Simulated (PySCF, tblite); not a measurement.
**C₃H₆Cl₆Ga+, an ion with solvent molecules: infrared bands, interaction energy and NMR shifts**

What infrared bands, interaction energy and NMR shifts should one expect for `[Ga+]` with 3 × `ClCCl`?

Programs: tblite 0.8.0 and PySCF 2.14.0. All values are calculated, for the isolated system unless a continuum is named. Atoms count from 0, parts from 1.

## 1. Starting point

16 atoms, charge 1, multiplicity 1; geometry: rigid parts in contact. Parts: 1 = atom 0, `[Ga+]`, charge 1; 2 = atoms 1–5, `ClCCl`, charge 0; 3 = atoms 6–10, `ClCCl`, charge 0; 4 = atoms 11–15, `ClCCl`, charge 0.

## 2. Bringing the parts together with GFN2-xTB

The job: settings as JSON, then the geometry in Å.

```
{"job": {"kind": "dock", "xc": "GFN2-xTB", "basis": "xTB"}, "charge": 1, "multiplicity": 1, "parts": [{"atoms": "0-0", "charge": 1, "multiplicity": 1}, {"atoms": "1-5", "charge": 0, "multiplicity": 1}, {"atoms": "6-10", "charge": 0, "multiplicity": 1}, {"atoms": "11-15", "charge": 0, "multiplicity": 1}]}
Ga     0.263438    -0.415637     0.867323
Cl     2.392822     1.456996     0.868344
C      3.645985     0.341043     0.311102
Cl     2.900842    -1.216859    -0.070573
H      4.368324     0.200838     1.115450
H      4.114462     0.747483    -0.586391
Cl    -1.872279    -0.879043     2.723220
C     -0.710556    -1.009052     4.045370
Cl     0.716922    -0.064636     3.635749
H     -0.416431    -2.046670     4.174956
H     -1.164128    -0.589928     4.949648
Cl    -1.439747     1.818517     5.635430
C     -0.966745     1.550266     7.319367
Cl    -0.388703     3.059183     8.062510
H     -0.157070     0.822912     7.331514
H     -1.843698     1.203192     7.862772
```

With the program's defaults for keys left out, this is: GFN2-xTB search for minima from random contacts, gas phase.

On the command line:

```console
$ OMP_NUM_THREADS=1 python cluster_run.py task.json out
```

One launch serves the whole session: the jobs run in the order shown.

The program printed:

```text
step      E/eV     max force
  0   -1024.17907    0.138
  1   -1024.17991    0.082
  2   -1024.18083    0.118
  3   -1024.18212    0.166
  4   -1024.18376    0.168
  5   -1024.18601    0.205
  6   -1024.18880    0.198
  7   -1024.19194    0.170
  8   -1024.19538    0.196
  9   -1024.19997    0.264
 10   -1024.20766    0.303
 11   -1024.21697    0.246
 12   -1024.22190    0.181
 13   -1024.22534    0.125
 14   -1024.22771    0.146
 15   -1024.23051    0.174
 16   -1024.23390    0.203
 17   -1024.23686    0.150
 18   -1024.23911    0.121
 19   -1024.24135    0.114
 20   -1024.24445    0.165
 21   -1024.24883    0.237
 22   -1024.25281    0.197
 23   -1024.25601    0.159
 24   -1024.25809    0.146
 25   -1024.26056    0.122
 26   -1024.26165    0.136
 27   -1024.26322    0.113
 28   -1024.26431    0.085
 29   -1024.26553    0.087
 30   -1024.26661    0.082
 31   -1024.26752    0.103
 32   -1024.26825    0.098
 33   -1024.26890    0.063
 34   -1024.26940    0.052
 35   -1024.26974    0.043
 36   -1024.26994    0.031
 37   -1024.27009    0.029
 38   -1024.27026    0.033
 39   -1024.27056    0.067
 40   -1024.27115    0.107
 41   -1024.27224    0.143
 42   -1024.27391    0.124
 43   -1024.27568    0.095
 44   -1024.27730    0.104
 45   -1024.27898    0.152
 46   -1024.28149    0.207
 47   -1024.28413    0.180
 48   -1024.28654    0.109
 49   -1024.28795    0.084
 50   -1024.28904    0.082
 51   -1024.29009    0.103
 52   -1024.29217    0.090
 53   -1024.29432    0.114
 54   -1024.29625    0.090
 55   -1024.29672    0.099
 56   -1024.29760    0.069
 57   -1024.29815    0.052
 58   -1024.29898    0.050
 59   -1024.29936    0.042
 60   -1024.29959    0.038
 61   -1024.29982    0.039
 62   -1024.30009    0.052
 63   -1024.30034    0.044
 64   -1024.30055    0.034
 65   -1024.30072    0.029
 66   -1024.30088    0.035
 67   -1024.30103    0.042
 68   -1024.30120    0.039
 69   -1024.30139    0.036
 70   -1024.30159    0.041
 71   -1024.30186    0.054
 72   -1024.30225    0.066
 73   -1024.30290    0.076
 74   -1024.30392    0.106
 75   -1024.30538    0.127
 76   -1024.30709    0.111
 77   -1024.30636    0.209
 78   -1024.31011    0.100
 79   -1024.31133    0.072
 80   -1024.31316    0.050
 81   -1024.31437    0.089
 82   -1024.31483    0.051
 83   -1024.31535    0.058
 84   -1024.31602    0.047
 85   -1024.31629    0.036
 86   -1024.31643    0.024
 87   -1024.31651    0.016
 88   -1024.31658    0.019
 89   -1024.31671    0.024
 90   -1024.31682    0.024
 91   -1024.31691    0.020
 92   -1024.31699    0.022
 93   -1024.31710    0.029
 94   -1024.31729    0.035
 95   -1024.31759    0.038
 96   -1024.31798    0.047
 97   -1024.31845    0.068
 98   -1024.31899    0.089
 99   -1024.31970    0.086
100   -1024.32044    0.100
101   -1024.32173    0.072
102   -1024.32351    0.075
103   -1024.32419    0.061
104   -1024.32496    0.054
105   -1024.32566    0.046
106   -1024.32637    0.061
107   -1024.32685    0.062
108   -1024.32739    0.061
109   -1024.32799    0.080
110   -1024.32842    0.089
111   -1024.32930    0.109
112   -1024.33046    0.118
113   -1024.33225    0.072
114   -1024.33362    0.115
115   -1024.33518    0.125
116   -1024.33972    0.186
117   -1024.34022    0.385
118   -1024.34805    0.267
119   -1024.35292    0.227
120   -1024.36305    0.349
121   -1024.37179    0.571
122   -1024.38402    0.479
123   -1024.42145    0.486
124   -1024.46226    0.766
125   -1024.51181    0.789
126   -1024.53408    1.051
127   -1024.58208    0.958
128   -1024.63227    0.810
129   -1024.68713    0.615
130   -1024.71727    0.399
131   -1024.73505    0.337
132   -1024.75082    0.318
133   -1024.76265    0.281
134   -1024.77090    0.211
135   -1024.77939    0.166
136   -1024.78555    0.179
137   -1024.79070    0.186
138   -1024.79768    0.201
139   -1024.80823    0.267
140   -1024.82220    0.279
141   -1024.83832    0.309
142   -1024.85695    0.346
143   -1024.87705    0.392
144   -1024.89868    0.381
145   -1024.91617    0.269
146   -1024.92754    0.194
147   -1024.93314    0.216
148   -1024.94158    0.270
149   -1024.94964    0.222
150   -1024.95342    0.149
151   -1024.95659    0.095
152   -1024.95878    0.091
153   -1024.96037    0.100
154   -1024.96178    0.100
155   -1024.96339    0.102
156   -1024.96521    0.124
157   -1024.96711    0.116
158   -1024.96894    0.105
159   -1024.97071    0.090
160   -1024.97267    0.103
161   -1024.97509    0.146
162   -1024.97832    0.185
163   -1024.98219    0.193
164   -1024.98549    0.161
165   -1024.98782    0.112
166   -1024.98955    0.096
167   -1024.99121    0.120
168   -1024.99341    0.165
169   -1024.99735    0.234
170   -1025.00437    0.293
171   -1025.01137    0.281
172   -1025.01644    0.266
173   -1025.02213    0.307
174   -1025.02857    0.171
175   -1025.03452    0.183
176   -1025.03834    0.173
177   -1025.04249    0.140
178   -1025.04487    0.104
179   -1025.04567    0.112
180   -1025.04693    0.134
181   -1025.04802    0.057
182   -1025.04901    0.045
183   -1025.04962    0.066
184   -1025.05010    0.067
185   -1025.05068    0.046
186   -1025.05107    0.046
187   -1025.05136    0.039
188   -1025.05165    0.042
189   -1025.05201    0.052
190   -1025.05233    0.041
191   -1025.05258    0.033
192   -1025.05278    0.034
193   -1025.05299    0.029
194   -1025.05322    0.031
195   -1025.05340    0.034
196   -1025.05353    0.034
197   -1025.05367    0.034
198   -1025.05386    0.034
199   -1025.05416    0.040
200   -1025.05453    0.038
201   -1025.05453    0.038
202   -1025.05835    0.094
203   -1025.05944    0.055
204   -1025.05974    0.141
205   -1025.06037    0.066
206   -1025.06092    0.079
207   -1025.06153    0.084
208   -1025.06099    0.118
209   -1025.06201    0.031
210   -1025.06152    0.113
211   -1025.06277    0.034
212   -1025.06310    0.051
213   -1025.06387    0.055
214   -1025.06479    0.096
215   -1025.06572    0.086
216   -1025.06734    0.102
217   -1025.06863    0.153
218   -1025.07048    0.139
219   -1025.05926    0.451
220   -1025.07086    0.212
221   -1025.04469    0.548
222   -1025.07113    0.219
223   -1025.07216    0.125
224   -1025.07530    0.147
225   -1025.07351    0.138
226   -1025.07728    0.114
227   -1025.07557    0.194
228   -1025.07869    0.072
229   -1025.07894    0.112
230   -1025.07987    0.053
231   -1025.08006    0.145
232   -1025.08129    0.051
233   -1025.08160    0.039
234   -1025.08162    0.058
235   -1025.08182    0.037
236   -1025.08190    0.028
237   -1025.08205    0.014

distinct minima (kcal/mol above the lowest): 0.00 2.21 11.06
binding energy -97.950 kcal/mol
```

It took 20 s on 1 thread of Arm Neoverse N1, shared host.

Relaxation path:

```tsv
step	energy from step 0 (eV)	largest force (eV/Å)
0	0.0000	0.1383
9	-0.0209	0.2643
18	-0.0600	0.1208
27	-0.0842	0.1120
36	-0.0909	0.0309
45	-0.0999	0.1517
54	-0.1172	0.0896
63	-0.1213	0.0449
72	-0.1232	0.0655
81	-0.1353	0.0889
90	-0.1378	0.0237
99	-0.1406	0.0861
108	-0.1483	0.0618
117	-0.1612	0.3846
126	-0.3550	1.0516
135	-0.6003	0.1657
144	-0.7196	0.3811
153	-0.7813	0.1001
162	-0.7993	0.1855
171	-0.8323	0.2815
180	-0.8679	0.1341
189	-0.8729	0.0525
198	-0.8748	0.0347
207	-0.8825	0.0844
216	-0.8883	0.1017
225	-0.8944	0.1381
234	-0.9026	0.0579
237	-0.9030	0.0137
```

Close pairs (by a distance rule), those that changed most:

```tsv
bond	before (Å)	after (Å)	change (Å)
C12–Cl13	1.779	1.768	-0.010
Cl11–C12	1.770	1.764	-0.006
C7–H10	1.095	1.090	-0.005
C2–Cl3	1.769	1.764	-0.005
C7–Cl8	1.760	1.764	+0.004
C7–H9	1.086	1.090	+0.004
C12–H15	1.088	1.091	+0.002
C12–H14	1.088	1.090	+0.002
```

Contacts between the parts in the structure taken on (a selection, picked against the atoms' radii; other short pairs can be missing):

```tsv
atoms	distance (Å)	kind (by distance and angle)	angle (°)
Ga0···Cl8	2.92	inside the van der Waals sum	–
Ga0···Cl6	2.92	inside the van der Waals sum	–
Ga0···Cl3	2.98	inside the van der Waals sum	–
Ga0···Cl11	2.99	inside the van der Waals sum	–
```

Minima and a leading contact of each: 0.00 kcal/mol, Ga0···Cl8 2.92 Å (inside the van der Waals sum); 2.21 kcal/mol, Ga0···Cl11 2.55 Å (coordination); 11.06 kcal/mol, Ga0···Cl11 2.57 Å (coordination).

## 3. Infrared spectrum: GFN2-xTB

The job: settings as JSON, then the geometry in Å.

```
{"job": {"kind": "ir", "xc": "GFN2-xTB", "basis": "xTB"}, "charge": 1, "multiplicity": 1, "parts": [{"atoms": "0-0", "charge": 1, "multiplicity": 1}, {"atoms": "1-5", "charge": 0, "multiplicity": 1}, {"atoms": "6-10", "charge": 0, "multiplicity": 1}, {"atoms": "11-15", "charge": 0, "multiplicity": 1}]}
Ga     1.271546     1.313575     3.787889
Cl     3.781658     0.397620     2.426298
C      3.066026     0.217626     0.819379
Cl     1.337438     0.558488     0.901808
H      3.205482    -0.809007     0.481044
H      3.531687     0.933144     0.141428
Cl    -1.342442     0.130466     3.236344
C     -0.783032    -1.542607     3.289186
Cl     0.953554    -1.584308     3.595319
H     -0.982347    -2.009257     2.324697
H     -1.293678    -2.060054     4.101360
Cl     0.099039     0.415412     6.381934
C     -0.735426     1.922748     6.758586
Cl    -0.612259     3.025450     5.381790
H     -0.256531     2.380133     7.624910
H     -1.787057     1.703720     6.946514
```

Method: GFN2-xTB harmonic vibrations, gas phase.

The program printed:

```text
mode    cm-1     km/mol
  1      18.0      0.70
  2      26.5      0.06
  3      29.6      1.06
  4      34.6      0.72
  5      36.1      0.86
  6      46.2      3.26
  7      52.9      2.52
  8      68.4      2.68
  9      73.1      0.81
 10      86.5      0.69
 11      97.9      0.30
 12     104.1      1.95
 13     108.4      4.81
 14     132.0     16.21
 15     136.5     48.16
 16     270.9      4.94
 17     271.3     19.49
 18     275.0      6.57
 19     667.0      6.52
 20     667.8      9.89
 21     671.7      8.29
 22     692.1      1.86
 23     694.1      8.16
 24     695.0      0.34
 25     867.7      3.17
 26     869.5      0.99
 27     871.3      0.92
 28    1087.6      0.08
 29    1088.6      0.04
 30    1090.1      0.01
 31    1177.0      7.91
 32    1178.2     22.68
 33    1181.3     65.69
 34    1368.0     18.38
 35    1369.2      7.52
 36    1369.9      9.18
 37    2963.0     16.21
 38    2967.3     15.64
 39    2967.9     10.55
 40    2975.3     12.04
 41    2979.8     11.63
 42    2980.6      7.31
```

Run time: 2.9 s. Hardware: 1 thread of Arm Neoverse N1, shared host; peak memory 0.19 GiB.

The strongest bands and the atoms that carry them:

```tsv
cm⁻¹	km/mol	atoms
132	16.2	Ga0 57 %, Cl6 11 %, Cl8 11 %
136	48.2	Ga0 70 %
271	19.5	Cl13 29 %, Cl11 29 %, Cl3 11 %, Cl1 11 %
1178	22.7	H15 28 %, H14 27 %, H5 14 %, H4 13 %
1181	65.7	H10 25 %, H9 24 %, H14 13 %, H15 13 %
1368	18.4	H10 46 %, H9 46 %
```

Strongest bands of the parts alone (cm⁻¹, km/mol): part 2: 663 (17), 686 (7), 1178 (106); part 3: 663 (17), 686 (7), 1178 (106); part 4: 663 (17), 686 (7), 1178 (106). Tight-binding stretches of bonds to Ge, As and heavier atoms can be hundreds of cm⁻¹ off.

On forming the cluster at 298.15 K and 1 atm (harmonic, kcal/mol): zero-point energy +1.51, all enthalpy terms beyond the electronic energy +2.74, −TΔS +28.73.

(Part 1 of 4 ends here.)
